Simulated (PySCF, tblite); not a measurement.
**C4H11BFN: geometry, infrared bands and NMR shifts**

Wanted: the infrared bands and NMR shifts of C4H11BFN (`C[NH2+][BH2-]C/C=C\F`), by calculation.

The runs use tblite 0.8.0 and PySCF 2.14.0, with density-fitted response routines of our own; the level of theory stands in each step. All values are computed, except where a source is named. Atoms count from 0, in the outputs and in this text.

## (1) Starting geometry

18 atoms, charge 0, multiplicity 1; geometry from: force field or distance geometry start.

Bonds of the start (Å): C0–N1 1.45, N1–B2 1.55, B2–C3 1.60, C3–C4 1.50, C4–C5 1.33, C5–F6 1.36, C0–H7 1.12, C0–H8 1.11, C0–H9 1.11, N1–H10 1.05, N1–H11 1.06, B2–H12 1.20, B2–H13 1.20, C3–H14 1.12, C3–H15 1.10, C4–H16 1.09, C5–H17 1.09.

## (2) Relaxing the molecule with GFN2-xTB

The job: settings as JSON, then the geometry in Å.

```
{"job": {"kind": "relax", "xc": "GFN2-xTB", "basis": "xTB"}, "charge": 0, "multiplicity": 1}
C     -2.689800     0.229900    -0.391900
N     -1.545300    -0.601700    -0.084300
B     -0.208900     0.172400    -0.244500
C      1.038400    -0.758200     0.106200
C      2.341900    -0.051100    -0.099600
C      2.802500     0.876400     0.737800
F      2.110800     1.230600     1.850100
H     -2.741700     1.116900     0.293300
H     -3.626800    -0.359200    -0.257600
H     -2.662700     0.579300    -1.443100
H     -1.543800    -1.437500    -0.713900
H     -1.626600    -0.938800     0.916800
H     -0.223600     1.131100     0.480400
H     -0.110000     0.546700    -1.380900
H      0.963500    -1.103000     1.170300
H      1.005200    -1.659200    -0.530400
H      2.947300    -0.317400    -0.965400
H      3.760900     1.349100     0.545100
```

On the command line:

```bash
> OMP_NUM_THREADS=1 python probes_run.py task.json out
```

One launch serves the whole session: the jobs run in the order shown.

What it wrote:

```text
step      E/eV     max force
  0    -626.21807    1.987
  1    -626.39186    0.876
  2    -626.45048    0.715
  3    -626.48283    0.536
  4    -626.50061    0.336
  5    -626.51038    0.174
  6    -626.51391    0.115
  7    -626.51725    0.158
  8    -626.51974    0.129
  9    -626.52165    0.113
 10    -626.52289    0.102
 11    -626.52398    0.104
 12    -626.52507    0.094
 13    -626.52632    0.116
 14    -626.52790    0.127
 15    -626.52999    0.141
 16    -626.53248    0.179
 17    -626.53498    0.128
 18    -626.53726    0.134
 19    -626.53953    0.120
 20    -626.54231    0.195
 21    -626.54563    0.202
 22    -626.54896    0.153
 23    -626.55217    0.160
 24    -626.55558    0.169
 25    -626.55926    0.235
 26    -626.56264    0.190
 27    -626.56543    0.154
 28    -626.56806    0.160
 29    -626.57089    0.172
 30    -626.57352    0.168
 31    -626.57548    0.087
 32    -626.57692    0.077
 33    -626.57805    0.114
 34    -626.57912    0.157
 35    -626.58030    0.112
 36    -626.58207    0.081
 37    -626.58307    0.084
 38    -626.58537    0.118
 39    -626.58693    0.087
 40    -626.58832    0.066
 41    -626.58936    0.076
 42    -626.59022    0.071
 43    -626.59073    0.050
 44    -626.59099    0.040
 45    -626.59119    0.038
 46    -626.59143    0.044
 47    -626.59168    0.037
 48    -626.59189    0.033
 49    -626.59204    0.028
 50    -626.59223    0.036
 51    -626.59245    0.036
 52    -626.59265    0.030
 53    -626.59282    0.031
 54    -626.59303    0.036
 55    -626.59335    0.049
 56    -626.59374    0.054
 57    -626.59406    0.037
 58    -626.59428    0.035
 59    -626.59448    0.039
 60    -626.59476    0.045
 61    -626.59510    0.048
 62    -626.59542    0.035
 63    -626.59568    0.036
 64    -626.59595    0.040
 65    -626.59634    0.064
 66    -626.59682    0.068
 67    -626.59726    0.039
 68    -626.59747    0.036
 69    -626.59763    0.031
 70    -626.59782    0.034
 71    -626.59805    0.030
 72    -626.59824    0.031
 73    -626.59842    0.031
 74    -626.59863    0.035
 75    -626.59887    0.041
 76    -626.59905    0.027
 77    -626.59918    0.024
 78    -626.59927    0.024
 79    -626.59939    0.031
 80    -626.59951    0.025
 81    -626.59959    0.023
 82    -626.59965    0.022
 83    -626.59972    0.024
 84    -626.59984    0.032
 85    -626.59998    0.029
 86    -626.60013    0.025
 87    -626.60028    0.033
 88    -626.60045    0.033
 89    -626.60065    0.032
 90    -626.60087    0.035
 91    -626.60110    0.036
 92    -626.60134    0.048
 93    -626.60156    0.043
 94    -626.60175    0.033
 95    -626.60188    0.028
 96    -626.60202    0.027
 97    -626.60222    0.027
 98    -626.60241    0.025
 99    -626.60253    0.021
100    -626.60261    0.022
101    -626.60267    0.016
102    -626.60272    0.019
103    -626.60275    0.009
```

The steps of the relaxation: (not every step is listed)

```csv
step,energy from step 0 (eV),largest force (eV/Å)
0,0.0000,1.9874
1,-0.1738,0.8760
2,-0.2324,0.7151
3,-0.2648,0.5358
4,-0.2825,0.3357
5,-0.2923,0.1740
6,-0.2958,0.1153
7,-0.2992,0.1582
8,-0.3017,0.1294
17,-0.3169,0.1282
26,-0.3446,0.1896
35,-0.3622,0.1121
44,-0.3729,0.0405
53,-0.3747,0.0313
62,-0.3773,0.0354
71,-0.3800,0.0298
80,-0.3814,0.0245
89,-0.3826,0.0321
98,-0.3843,0.0246
99,-0.3845,0.0212
100,-0.3845,0.0216
101,-0.3846,0.0158
102,-0.3846,0.0192
103,-0.3847,0.0091
```

Close pairs (by a distance rule), those that changed most:

```csv
bond,before (Å),after (Å),change (Å)
N1–B2,1.553,1.642,+0.089
B2–C3,1.595,1.645,+0.050
N1–H11,1.059,1.017,-0.043
C0–H7,1.122,1.088,-0.034
N1–H10,1.046,1.017,-0.030
C3–H14,1.121,1.093,-0.028
C0–H8,1.115,1.092,-0.023
C0–H9,1.108,1.088,-0.020
```

The end geometry stands in the next job.

## (3) Infrared spectrum with GFN2-xTB

The job: settings as JSON, then the geometry in Å.

```
{"job": {"kind": "ir", "xc": "GFN2-xTB", "basis": "xTB"}, "charge": 0, "multiplicity": 1}
C     -2.835807     0.086221    -0.432659
N     -1.572063    -0.514205    -0.015863
B     -0.230644     0.319694    -0.464766
C      1.015410    -0.599678     0.090557
C      2.310781     0.105861    -0.072976
C      3.045096     0.608568     0.902723
F      2.702640     0.478182     2.211149
H     -2.907246     1.085759    -0.009257
H     -3.697181    -0.505181    -0.114662
H     -2.841701     0.177860    -1.516701
H     -1.475336    -1.448746    -0.404084
H     -1.528789    -0.587543     0.997144
H     -0.303727     1.377367     0.075526
H     -0.262867     0.389358    -1.653571
H      0.881185    -0.843169     1.147933
H      1.064632    -1.542075    -0.464290
H      2.657587     0.262410    -1.083485
H      3.969271     1.155635     0.795623
```

What it wrote:

```text
mode    cm-1     km/mol
  1      37.2      7.45
  2      58.5     19.16
  3      96.4      1.44
  4     136.7     10.62
  5     217.1      4.93
  6     230.7      2.45
  7     269.3      4.32
  8     320.0      2.21
  9     462.4      1.25
 10     621.8      1.22
 11     649.5     15.44
 12     675.8     55.55
 13     729.9      2.36
 14     749.9     12.67
 15     871.2      1.54
 16     890.9     10.04
 17     923.1     50.84
 18     982.8     68.78
 19    1006.1     74.41
 20    1026.3      3.63
 21    1034.2      5.24
 22    1077.7     12.12
 23    1097.9     18.18
 24    1112.7    258.35
 25    1165.1     15.84
 26    1212.1    154.72
 27    1225.8      0.69
 28    1242.9     73.24
 29    1255.1      0.18
 30    1265.7      0.84
 31    1313.7     63.50
 32    1410.6      2.40
 33    1466.4      4.98
 34    1484.3     18.71
 35    1493.5      7.95
 36    1511.6     31.92
 37    1722.5     40.02
 38    2454.7    241.46
 39    2473.7    169.33
 40    2926.5    108.64
 41    2959.7     62.44
 42    2985.3     49.74
 43    3047.1      6.69
 44    3051.5      9.74
 45    3075.1     10.99
 46    3089.7     73.02
 47    3364.4      2.25
 48    3374.8      3.47
```

Which atoms move in the most intense modes:

```csv
cm⁻¹,km/mol,atoms
1006,74.4,"C3 20 %, H15 12 %, H13 11 %, B2 11 %"
1113,258.4,"H12 21 %, H13 21 %, N1 15 %, B2 12 %"
1212,154.7,"H11 18 %, H10 18 %, N1 13 %, H8 11 %"
1243,73.2,"H13 45 %, H12 44 %, B2 10 %"
2455,241.5,H13 85 %
2474,169.3,H12 87 %
2926,108.6,H15 90 %
3090,73.0,"H16 53 %, H17 38 %"
```

## (4) Nuclear shieldings: PBE0/pcSseg-1

The job, as its differences from that of step 3:

```diff
@@ -1,2 +1,2 @@
-{"job": {"kind": "ir", "xc": "GFN2-xTB", "basis": "xTB"}, "charge": 0, "multiplicity": 1}
+{"job": {"kind": "nmr", "xc": "PBE0", "basis": "pcSseg-1"}, "charge": 0, "multiplicity": 1}
 C     -2.835807     0.086221    -0.432659
```

Level: GIAO PBE0/pcSseg-1 NMR shielding, non-relativistic, gas phase.

What it wrote:

```text
coarse grid: 14400 points
cycle   1  E = -337.9108056678  dE =  6.624e-01  |g| = 5.884e-01  |ddm| = 3.496e+00
cycle   2  E = -337.8770716772  dE =  3.373e-02  |g| = 7.327e-01  |ddm| = 1.154e+00
cycle   3  E = -337.9942967511  dE = -1.172e-01  |g| = 1.134e-01  |ddm| = 6.390e-01
cycle   4  E = -337.9971918473  dE = -2.895e-03  |g| = 4.321e-02  |ddm| = 1.279e-01
cycle   5  E = -337.9975891964  dE = -3.973e-04  |g| = 1.312e-02  |ddm| = 4.071e-02
cycle   6  E = -337.9976206185  dE = -3.142e-05  |g| = 3.971e-03  |ddm| = 1.371e-02
cycle   7  E = -337.9976237197  dE = -3.101e-06  |g| = 6.182e-04  |ddm| = 3.292e-03
final grid: 137728 points
cycle   8  E = -338.0423293917  dE = -5.625e-05  |g| = 9.378e-03  |ddm| = 3.181e-02
cycle   9  E = -338.0423215222  dE =  7.870e-06  |g| = 1.148e-02  |ddm| = 1.775e-02
cycle  10  E = -338.0423510481  dE = -2.953e-05  |g| = 1.708e-03  |ddm| = 9.620e-03
cycle  11  E = -338.0423516018  dE = -5.536e-07  |g| = 2.917e-04  |ddm| = 1.551e-03
cycle  12  E = -338.0423516174  dE = -1.563e-08  |g| = 1.414e-04  |ddm| = 3.127e-04
cycle  13  E = -338.0423516219  dE = -4.462e-09  |g| = 2.669e-05  |ddm| = 1.128e-04
cycle  14  E = -338.0423516220  dE = -1.501e-10  |g| = 8.016e-06  |ddm| = 2.460e-05
converged SCF energy = -338.0423516220

GIAO shielding tensors (ppm)
atom      isotropic    diamagn.    paramagn.     s11        s22        s33       span
  0 C      152.931     241.734     -88.803    131.530    138.700    188.563     57.033
  1 N      210.203     321.381    -111.178    200.977    213.091    216.540     15.564
  2 B      115.348     191.547     -76.198     99.617    109.440    136.988     37.371
  3 C      166.087     251.730     -85.643    142.771    175.226    180.263     37.491
  4 C       65.483     256.533    -191.050    -49.416     90.637    155.227    204.643
  5 C       33.569     244.104    -210.535    -54.910     76.234     79.382    134.292
  6 F      311.264     477.256    -165.992    221.076    296.363    416.354    195.278
  7 H       28.867      27.885       0.982     24.811     27.349     34.440      9.630
  8 H       29.084      25.679       3.405     24.127     26.665     36.460     12.333
  9 H       28.918      27.628       1.290     24.742     27.364     34.648      9.907
 10 H       29.111      33.273      -4.162     22.253     27.969     37.111     14.859
 11 H       28.981      33.967      -4.985     22.016     27.664     37.264     15.248
 12 H       29.765      33.499      -3.734     26.689     30.393     32.214      5.526
 13 H       29.594      33.627      -4.033     26.341     30.539     31.901      5.560
 14 H       30.047      34.434      -4.387     25.744     30.889     33.509      7.765
 15 H       30.801      33.065      -2.264     26.573     29.783     36.046      9.474
 16 H       26.533      31.168      -4.635     24.763     25.325     29.511      4.749
 17 H       24.983      27.371      -2.388     22.097     25.481     27.370      5.273
```

It took 30 s on 1 thread of Arm Neoverse V1, shared host; peak memory 0.78 GiB.

Shifts follow as δ = σ(reference) − σ, with reference shieldings (ppm) from runs at the same level and on the same kind of geometry: 1H TMS 31.72, 13C TMS 186.9, 19F CFCl3 170.9, 15N NH3 267.7, 11B BF3·OEt2 100.1. The references are single molecules in the gas phase, so shifts against H2O, NH3, PH3, H3PO4 or CFCl3 are not on the usual liquid scales and can be off by tens of ppm. Atoms listed in one row are averaged.

```csv
atoms,environment,σ (ppm),δ (ppm),δ scaled to CDCl3
C5,alkene CH,33.6,153.4,147.8
C4,alkene CH,65.5,121.4,116.6
C0,methyl carbon bonded to N,152.9,34.0,31.3
C3,allylic sp3 CH2 bonded to B,166.1,20.8,18.4
H17,hydrogen on an alkene CH,24.98,6.73,6.45
H16,hydrogen on an alkene CH,26.53,5.18,4.99
"H7, H8, H9",hydrogen on a methyl carbon bonded to N,28.96,2.76,2.71
"H10, H11",hydrogen on a donor nitrogen of a Lewis adduct,29.05,2.67,–
"H12, H13","hydrogen on a boron bonded to C, N",29.68,2.04,–
"H14, H15",hydrogen on an allylic sp3 CH2 bonded to B,30.42,1.29,1.32
N1,donor nitrogen of a Lewis adduct,210.2,57.5,–
B2,"boron bonded to C, N, 2 H",115.3,-15.3,–
F6,vinylic fluorine,311.3,-140.3,–
```

The scaled column applies a straight-line fit of computed shieldings to shifts measured in CDCl3, and one for carbons that bear F (root-mean-square error 0.16 ppm for H, 1.9 ppm for C).

The run also stored atomic charges by several schemes (e):

```csv
atoms,Mulliken,IAO,Hirshfeld,ESP fit
C0,-0.12,-0.31,-0.04,-0.15
N1,-0.42,-0.27,-0.04,-0.20
B2,0.07,-0.21,-0.03,0.15
C3,-0.39,-0.39,-0.16,0.08
C4,-0.27,-0.17,-0.06,-0.33
C5,0.23,0.10,0.01,-0.07
F6,-0.30,-0.29,-0.11,-0.14
```

Mayer bond orders: C0–N1 0.95, N1–B2 0.57, B2–C3 0.88, C3–C4 1.07, C4–C5 1.88, C5–F6 0.93.

## (5) Outcome

```
                                                              quantity                                   value
                             strongest single infrared mode (GFN2-xTB)                   1113 cm⁻¹, 258 km/mol
                                          zero-point energy (GFN2-xTB)                           94.1 kcal/mol
                                13C shifts against TMS (PBE0/pcSseg-1)            153.4, 121.4, 34.0, 20.8 ppm
1H shifts against TMS (PBE0/pcSseg-1, means over atoms taken as alike)  6.73, 5.18, 2.76, 2.67, 2.04, 1.29 ppm
                                15N shifts against NH3 (PBE0/pcSseg-1)                                57.5 ppm
                           11B shifts against BF3·OEt2 (PBE0/pcSseg-1)                               -15.3 ppm
                              19F shifts against CFCl3 (PBE0/pcSseg-1)                              -140.3 ppm
```

The optimisation took 103 steps and gained 0.385 eV; among the close pairs (by a distance rule), N1–B2 changed most, from 1.553 to 1.642 Å. No mode is imaginary among the 48: a minimum at this level. The strongest single mode, at 1113 cm⁻¹, is spread over several atoms, H12, H13, N1, B2 among them. GFN2-xTB is a fitted tight-binding method: band positions and strengths are rough. Its intensities can rank the bands wrongly.
